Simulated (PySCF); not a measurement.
# o-toluenethiol (C₇H₈S): runs on many settings, part 2 of 2

PySCF 2.14.0. Atoms count from 0. Earlier steps stand in the parts before.

## Step 5: Spin-spin couplings: KT3/cc-pVDZ

What the job is given:

```
{"job": {"kind": "j", "xc": "KT3", "basis": "cc-pVDZ"}, "charge": 0, "multiplicity": 1}
C     -1.883772    -0.884995    -0.226626
C     -0.487322    -0.356587    -0.087827
C      0.596245    -1.191124    -0.331398
C      1.901052    -0.750881    -0.202571
C      2.149437     0.555960     0.180187
C      1.090652     1.408665     0.420398
C     -0.218065     0.961686     0.284664
S     -1.483257     2.155072     0.638891
H     -2.448938    -0.735372     0.693622
H     -1.861089    -1.949896    -0.442808
H     -2.411107    -0.386902    -1.042410
H      0.405573    -2.213828    -0.624420
H      2.719331    -1.427120    -0.398920
H      3.162433     0.912354     0.288708
H      1.265529     2.432527     0.715983
H     -2.504302     1.479386     0.123116
```

Method: KT3/cc-pVDZ indirect spin-spin coupling, non-relativistic, gas phase.

What it wrote:

```text
coarse grid: 14192 points
cycle   1  E = -677.0025396486  dE =  1.097e+00  |g| = 5.001e-01  |ddm| = 8.487e+00
cycle   2  E = -676.9342264197  dE =  6.831e-02  |g| = 6.990e-01  |ddm| = 2.684e+00
cycle   3  E = -677.0762273664  dE = -1.420e-01  |g| = 1.124e-01  |ddm| = 1.477e+00
cycle   4  E = -677.0799601651  dE = -3.733e-03  |g| = 4.585e-02  |ddm| = 3.005e-01
cycle   5  E = -677.0804934068  dE = -5.332e-04  |g| = 2.088e-02  |ddm| = 9.714e-02
cycle   6  E = -677.0806176370  dE = -1.242e-04  |g| = 3.682e-03  |ddm| = 4.003e-02
cycle   7  E = -677.0806209998  dE = -3.363e-06  |g| = 1.115e-03  |ddm| = 7.848e-03
final grid: 133184 points
cycle   8  E = -677.1074029226  dE = -1.007e-04  |g| = 4.307e-03  |ddm| = 1.746e-01
cycle   9  E = -677.1073958515  dE =  7.071e-06  |g| = 6.463e-03  |ddm| = 2.153e-02
cycle  10  E = -677.1074077561  dE = -1.190e-05  |g| = 1.057e-03  |ddm| = 1.330e-02
cycle  11  E = -677.1074080656  dE = -3.095e-07  |g| = 3.715e-04  |ddm| = 2.144e-03
cycle  12  E = -677.1074081028  dE = -3.725e-08  |g| = 1.181e-04  |ddm| = 7.478e-04
cycle  13  E = -677.1074081065  dE = -3.624e-09  |g| = 2.354e-05  |ddm| = 2.155e-04
cycle  14  E = -677.1074081066  dE = -1.380e-10  |g| = 9.703e-06  |ddm| = 5.507e-05
converged SCF energy = -677.1074081066

Indirect spin-spin couplings (Hz)
  i      j    bonds     total        FC       PSO       DSO        SD
  0 C    1 C    1     50.022    50.839    -1.074     0.257         -
  0 C    2 C    2      0.857     1.106    -0.253     0.004         -
  0 C    3 C    3      3.380     3.387     0.059    -0.066         -
  0 C    4 C    4     -0.947    -0.896     0.012    -0.063         -
  0 C    5 C    3      2.164     2.152     0.078    -0.066         -
  0 C    6 C    2     -0.334    -0.149    -0.212     0.027         -
  0 C    7 S    3     -0.350    -0.206    -0.146     0.003         -
  0 C    8 H    1    137.470   135.954     0.741     0.775         -
  0 C    9 H    1    136.462   134.989     0.734     0.739         -
  0 C   10 H    1    135.881   134.303     0.804     0.774         -
  0 C   11 H    3      3.771     3.785    -0.097     0.083         -
  0 C   13 H    5      0.421     0.533     0.206    -0.318         -
  0 C   14 H    4      0.874     0.997     0.209    -0.331         -
  0 C   15 H    4      0.198    -0.155    -0.200     0.553         -
  1 C    2 C    1     80.359    85.720    -5.654     0.293         -
  1 C    3 C    2      0.897     0.954    -0.065     0.008         -
  1 C    4 C    3      3.403     3.146     0.239     0.018         -
  1 C    5 C    2      1.377     1.329     0.023     0.025         -
  1 C    6 C    1     82.434    87.394    -5.309     0.349         -
  1 C    7 S    2     -1.296    -0.555    -0.742     0.001         -
  1 C    8 H    2     -5.093    -5.156     0.027     0.036         -
  1 C    9 H    2     -2.742    -2.552    -0.187    -0.003         -
  1 C   10 H    2     -5.557    -5.644     0.055     0.033         -
  1 C   11 H    2     -0.747     0.407    -0.980    -0.174         -
  1 C   12 H    3      5.664     5.923     0.177    -0.436         -
  1 C   13 H    4     -1.972    -1.817     0.227    -0.383         -
  1 C   14 H    3      4.170     4.393     0.201    -0.424         -
  1 C   15 H    3      3.045     3.118    -0.375     0.302         -
  2 C    3 C    1     80.666    86.086    -5.666     0.246         -
  2 C    4 C    2      0.632     0.654    -0.017    -0.005         -
  2 C    5 C    3      3.178     2.953     0.208     0.016         -
  2 C    6 C    2      2.256     2.192     0.024     0.039         -
  2 C    7 S    3     -0.109    -0.170     0.080    -0.019         -
  2 C    8 H    3      3.640     3.799     0.118    -0.277         -
  2 C    9 H    3      4.372     4.498    -0.327     0.201         -
  2 C   10 H    3      3.105     3.261     0.081    -0.237         -
  2 C   11 H    1    149.878   148.802     0.062     1.014         -
  2 C   12 H    2     -0.524     0.663    -0.874    -0.312         -
  2 C   13 H    3      5.847     6.128     0.210    -0.491         -
  2 C   14 H    4     -1.831    -1.670     0.251    -0.413         -
  3 C    4 C    1     77.762    83.095    -5.573     0.239         -
  3 C    5 C    2      0.478     0.526    -0.045    -0.003         -
  3 C    6 C    3      3.508     3.194     0.283     0.031         -
  3 C    8 H    4     -0.841    -0.728     0.160    -0.273         -
  3 C   10 H    4     -1.260    -1.148     0.152    -0.263         -
  3 C   11 H    2     -0.960     0.215    -0.878    -0.298         -
  3 C   12 H    1    151.472   150.364     0.176     0.932         -
  3 C   13 H    2     -0.667     0.502    -0.831    -0.339         -
  3 C   14 H    3      5.972     6.253     0.202    -0.483         -
  3 C   15 H    5     -0.172    -0.020     0.092    -0.244         -
  4 C    5 C    1     81.169    86.617    -5.700     0.252         -
  4 C    6 C    2      1.588     1.594    -0.029     0.023         -
  4 C    7 S    3      1.795     1.656     0.157    -0.018         -
  4 C    8 H    5      1.404     1.517     0.126    -0.239         -
  4 C   10 H    5      1.711     1.820     0.128    -0.237         -
  4 C   11 H    3      6.007     6.289     0.208    -0.489         -
  4 C   12 H    2     -0.503     0.669    -0.835    -0.336         -
  4 C   13 H    1    152.371   151.338     0.101     0.933         -
  4 C   14 H    2     -1.396    -0.244    -0.855    -0.297         -
  4 C   15 H    4      1.063     1.235     0.153    -0.326         -
  5 C    6 C    1     82.421    87.543    -5.437     0.315         -
  5 C    7 S    2      6.839     7.127    -0.291     0.003         -
  5 C    8 H    4     -1.378    -1.275     0.125    -0.228         -
  5 C   10 H    4     -1.551    -1.446     0.128    -0.233         -
  5 C   11 H    4     -1.726    -1.579     0.267    -0.414         -
  5 C   12 H    3      5.883     6.165     0.204    -0.486         -
  5 C   13 H    2      0.115     1.283    -0.869    -0.299         -
  5 C   14 H    1    152.134   150.916     0.158     1.060         -
  5 C   15 H    3      5.901     6.357     0.011    -0.468         -
  6 C    7 S    1     -8.598    -7.308    -1.343     0.053         -
  6 C    8 H    3      3.163     3.227    -0.182     0.118         -
  6 C    9 H    3      5.762     5.873     0.234    -0.345         -
  6 C   10 H    3      2.883     2.963    -0.149     0.069         -
  6 C   11 H    3      5.639     5.808     0.238    -0.408         -
  6 C   12 H    4     -2.175    -2.079     0.267    -0.362         -
  6 C   13 H    3      7.270     7.471     0.213    -0.413         -
  6 C   14 H    2     -2.900    -1.908    -0.877    -0.114         -
  6 C   15 H    2     -2.406    -2.327    -0.147     0.068         -
  7 S    9 H    4      0.176     0.232     0.036    -0.092         -
  7 S   10 H    4      0.150     0.156    -0.025     0.020         -
  7 S   11 H    4      0.213     0.261     0.042    -0.090         -
  7 S   13 H    4      0.504     0.486     0.097    -0.079         -
  7 S   14 H    3      1.952     1.960    -0.043     0.034         -
  7 S   15 H    1     24.176    20.804     3.259     0.112         -
  8 H    9 H    2    -13.653   -13.307     2.003    -2.349         -
  8 H   10 H    2    -14.290   -14.064     2.040    -2.266         -
  8 H   11 H    4     -1.233    -0.974     0.758    -1.017         -
  8 H   13 H    6     -1.276    -0.891     0.735    -1.120         -
  8 H   15 H    5      0.416    -1.010    -1.305     2.730         -
  9 H   10 H    2    -14.074   -13.741     2.001    -2.334         -
  9 H   11 H    4      0.226    -0.476    -1.395     2.097         -
  9 H   13 H    6     -0.417    -0.041     0.759    -1.135         -
  9 H   15 H    5     -0.951    -1.032     0.774    -0.693         -
 10 H   11 H    4     -1.344    -1.147     0.617    -0.814         -
 10 H   12 H    5      0.174     0.523     0.770    -1.118         -
 10 H   13 H    6     -1.445    -1.063     0.735    -1.116         -
 10 H   15 H    5      0.543    -1.032    -1.619     3.194         -
 11 H   12 H    3      5.278     5.437     0.138    -0.297         -
 11 H   13 H    4      0.622     1.257     1.200    -1.834         -
 12 H   13 H    3      5.014     5.213     0.250    -0.450         -
 12 H   14 H    4      0.450     1.059     1.209    -1.818         -
 12 H   15 H    6     -0.376     0.041     0.677    -1.094         -
 13 H   14 H    3      5.635     5.730     0.194    -0.288         -
 13 H   15 H    5     -0.447     0.173     0.749    -1.369         -
 14 H   15 H    4     -1.109     0.350     0.739    -2.198         -
```

Wall time 39 s (1 thread of Intel Xeon Platinum 8488C, shared host); peak memory 0.57 GiB.

The basis is not made for couplings: without tight functions at the nuclei these values are rough.

Beyond four bonds or across contacts, the largest of 1 Hz or more: C4–H10 1.7 Hz, H10–H13 -1.4 Hz, C4–H8 1.4 Hz, H8–H13 -1.3 Hz.

A choice of the couplings up to four bonds, sorted by the number of bonds, with means over like pairs; isotopes 13C, 1H, 33S:

```tsv
pair	bonds	J (Hz)	Fermi contact (Hz)	dihedral (°)
C4–H13	1	152.4	151.3	–
C5–H14	1	152.1	150.9	–
C3–H12	1	151.5	150.4	–
C2–H11	1	149.9	148.8	–
C0–H8	1	136.6	135.1	–
C1–C6	1	82.4	87.4	–
C5–C6	1	82.4	87.5	–
C4–C5	1	81.2	86.6	–
C2–C3	1	80.7	86.1	–
H8–H9	2	-14.0	-13.7	–
C5–S7	2	6.8	7.1	–
C1–H8	2	-4.5	-4.5	–
C6–H14	2	-2.9	-1.9	–
C6–H15	2	-2.4	-2.3	–
C2–C6	2	2.3	2.2	–
C4–C6	2	1.6	1.6	–
C4–H14	2	-1.4	-0.2	–
C1–C5	2	1.4	1.3	–
C6–H13	3	7.3	7.5	-180
C4–H11	3	6.0	6.3	-180
C3–H14	3	6.0	6.3	-180
C5–H15	3	5.9	6.4	167
C5–H12	3	5.9	6.2	180
C2–H13	3	5.8	6.1	180
C1–H12	3	5.7	5.9	180
C6–H11	3	5.6	5.8	-180
H13–H14	3	5.6	5.7	0
C6–H12	4	-2.2	-2.1	–
C1–H13	4	-2.0	-1.8	–
C2–H14	4	-1.8	-1.7	–
C5–H11	4	-1.7	-1.6	–
H14–H15	4	-1.1	0.3	–
C4–H15	4	1.1	1.2	–
```

The spin-dipole term was not solved, so all couplings lack that part.

The response was solved for the nuclei of C, H alone, so couplings that need other nuclei can be missing.

Quadrupole couplings from the field gradients of the same density:

```tsv
atom	isotope	eQq/h (MHz)	η
S7	33S	34.7	0.69
```

Shifts (KT2/pcSseg-1, unscaled) and these couplings together give the proton spectrum at 600 MHz below.

1H NMR δ 7.18 (dd, J = 5.6, 1.1 Hz, 1H), 7.14 (d, J = 5.3 Hz, 1H), 7.06 (tq, J = 5.3, 1.0 Hz, 1H), 6.88 (t, J = 5.1 Hz, 1H), 3.54 (d, J = 1.1 Hz, 1H), 2.28 (d, J = 1.0 Hz, 3H).

## Step 6: Excited states and response: KT2/def2-SVPD in dimethylsulfoxide

Same as in step 5 but for these lines:

```diff
@@ -1,2 +1,2 @@
-{"job": {"kind": "j", "xc": "KT3", "basis": "cc-pVDZ"}, "charge": 0, "multiplicity": 1}
+{"job": {"kind": "uv", "xc": "KT2", "basis": "def2-SVPD", "solvent": "dimethylsulfoxide", "nstates": 1, "ntriplets": 5, "tda": true, "scf": {"conv": 1e-11}, "grid": 1}, "charge": 0, "multiplicity": 1}
 C     -1.883772    -0.884995    -0.226626
```

Method: TDA KT2/def2-SVPD, vertical, IEF-PCM dimethylsulfoxide (non-equilibrium linear response), core orbitals frozen in the response.

What it wrote:

```text
final grid: 62352 points
cycle   1  E = -677.3866310682  dE =  1.021e+00  |g| = 4.864e-01  |ddm| = 2.321e+01
cycle   2  E = -677.3334059835  dE =  5.323e-02  |g| = 6.513e-01  |ddm| = 5.230e+00
cycle   3  E = -677.4563031806  dE = -1.229e-01  |g| = 9.071e-02  |ddm| = 3.158e+00
cycle   4  E = -677.4584254812  dE = -2.122e-03  |g| = 3.838e-02  |ddm| = 4.447e-01
cycle   5  E = -677.4588005352  dE = -3.751e-04  |g| = 1.630e-02  |ddm| = 2.465e-01
cycle   6  E = -677.4588744301  dE = -7.389e-05  |g| = 3.576e-03  |ddm| = 6.226e-02
cycle   7  E = -677.4588776546  dE = -3.224e-06  |g| = 9.171e-04  |ddm| = 1.309e-02
cycle   8  E = -677.4588778632  dE = -2.087e-07  |g| = 2.564e-04  |ddm| = 4.362e-03
cycle   9  E = -677.4588778778  dE = -1.461e-08  |g| = 1.266e-04  |ddm| = 1.002e-03
cycle  10  E = -677.4588778825  dE = -4.659e-09  |g| = 2.519e-05  |ddm| = 4.555e-04
cycle  11  E = -677.4588778825  dE = -5.366e-11  |g| = 2.208e-05  |ddm| = 1.555e-04
cycle  12  E = -677.4588778827  dE = -1.378e-10  |g| = 2.431e-06  |ddm| = 6.426e-05
cycle  13  E = -677.4588778827  dE = -6.821e-13  |g| = 5.352e-07  |ddm| = 1.948e-05
converged SCF energy = -677.4588778827

Static polarisability (au): isotropic 154.300, principal 98.336 164.011 200.554

Singlet excitations
state   eV       nm        f      main configurations
  1   4.6059    269.2   0.02135   H->L 0.53, H->L+1 0.32

Triplet excitations (Tamm-Dancoff, eV): 3.8041 4.0651 4.4721 4.8404 4.8711
```

It took 24 s on 1 thread of Intel Xeon Platinum 8488C, shared host; peak memory 0.85 GiB.

Frontier orbitals and where they lie:

```tsv
orbital	eV	atoms
HOMO−3	-8.22	S7 27 %, C1 12 %, C2 11 %
HOMO−2	-7.43	S7 33 %, C6 18 %, C3 16 %
HOMO−1	-6.28	C2 20 %, C4 19 %, C5 19 %
HOMO	-5.45	S7 41 %, C6 15 %, C3 13 %
LUMO	-1.19	C5 20 %, C2 20 %, C6 16 %
LUMO+1	-1.09	C4 21 %, C1 20 %, C3 14 %
LUMO+2	-0.41	S7 53 %, H15 11 %, C6 11 %
```

With each of the 1 states as a Gaussian band of 0.4 eV half-width at 1/e, the curve within the window shown has maxima at 269 nm (ε 860) L/(mol cm). Beyond the last state computed it falls off for lack of states. The curve at chosen wavelengths:

(nm, ε (L/mol/cm)): (253, 493), (255, 564), (257, 633), (260, 725), (262, 776), (264, 817), (266, 845), (269, 864), (271, 861), (273, 845), (275, 819), (278, 763), (280, 716), (282, 665), (284, 610), (287, 526), (289, 471), (291, 418), (293, 367), (296, 297), (298, 256), (300, 218), (302, 185), (305, 142), (307, 119), (309, 98)

Ground-state properties from the same run:

```tsv
property	computed
dipole moment (D)	1.86
polarisability (Å³)	22.86
HOMO–LUMO gap (eV)	4.26
−ε(HOMO) (eV)	5.45
```

## Step 7: What came out

The summary covers parts 1 to 2.

```
                                                                  quantity                                               value
                                     13C shifts against TMS (KT2/pcSseg-1)  132.1, 126.9, 125.4, 121.8, 121.6, 119.0, 24.3 ppm
     1H shifts against TMS (KT2/pcSseg-1, means over atoms taken as alike)              7.18, 7.14, 7.06, 6.88, 3.54, 2.28 ppm
                                            shieldings of S (KT2/pcSseg-1)                                        S7 549.1 ppm
potential on the surface of density 0.002 e/bohr³, 1st and 99th percentile                                  -0.81 V and 1.24 V
                               largest coupling of the table (KT3/cc-pVDZ)                            1J(C,H) C4–H13, 152.4 Hz
                                            lowest singlet (KT2/def2-SVPD)                         4.61 eV (269 nm), f = 0.021
                                                            lowest triplet                                             3.80 eV
                                             property runs in this session     5, of which 1 failed and 1 gave unsound results
```

Single values in the summary come from the first sound run of each kind (KT2/def2-SVPD; KT2/pcSseg-1; KT3/cc-pVDZ), which need not be the best level. At KT2/pcSseg-1: Shielding is most anisotropic at S7 (span 355 ppm, paramagnetic term -509 ppm). NICS(1)zz of -25 ppm above the planar ring from C1 marks a diatropic (aromatic) ring current. At KT2/pcSseg-1, counted by nearest atom on the grid, the HOMO lies on S7 43 %; C3, C6 about 12 % each, the LUMO on C2, C5 about 23 % each; C3, C6 about 9 % each. In the run at KT3/cc-pVDZ, the largest coupling of the table is C4–H13, 152.4 Hz, of which the Fermi-contact term gives 151.3 Hz. The lowest singlet, at 4.61 eV, is HOMO→LUMO 0.53, HOMO→LUMO+1 0.32 and is weak. The lowest triplet lies 0.80 eV below the lowest singlet. Couplings from bases without tight functions are rough.
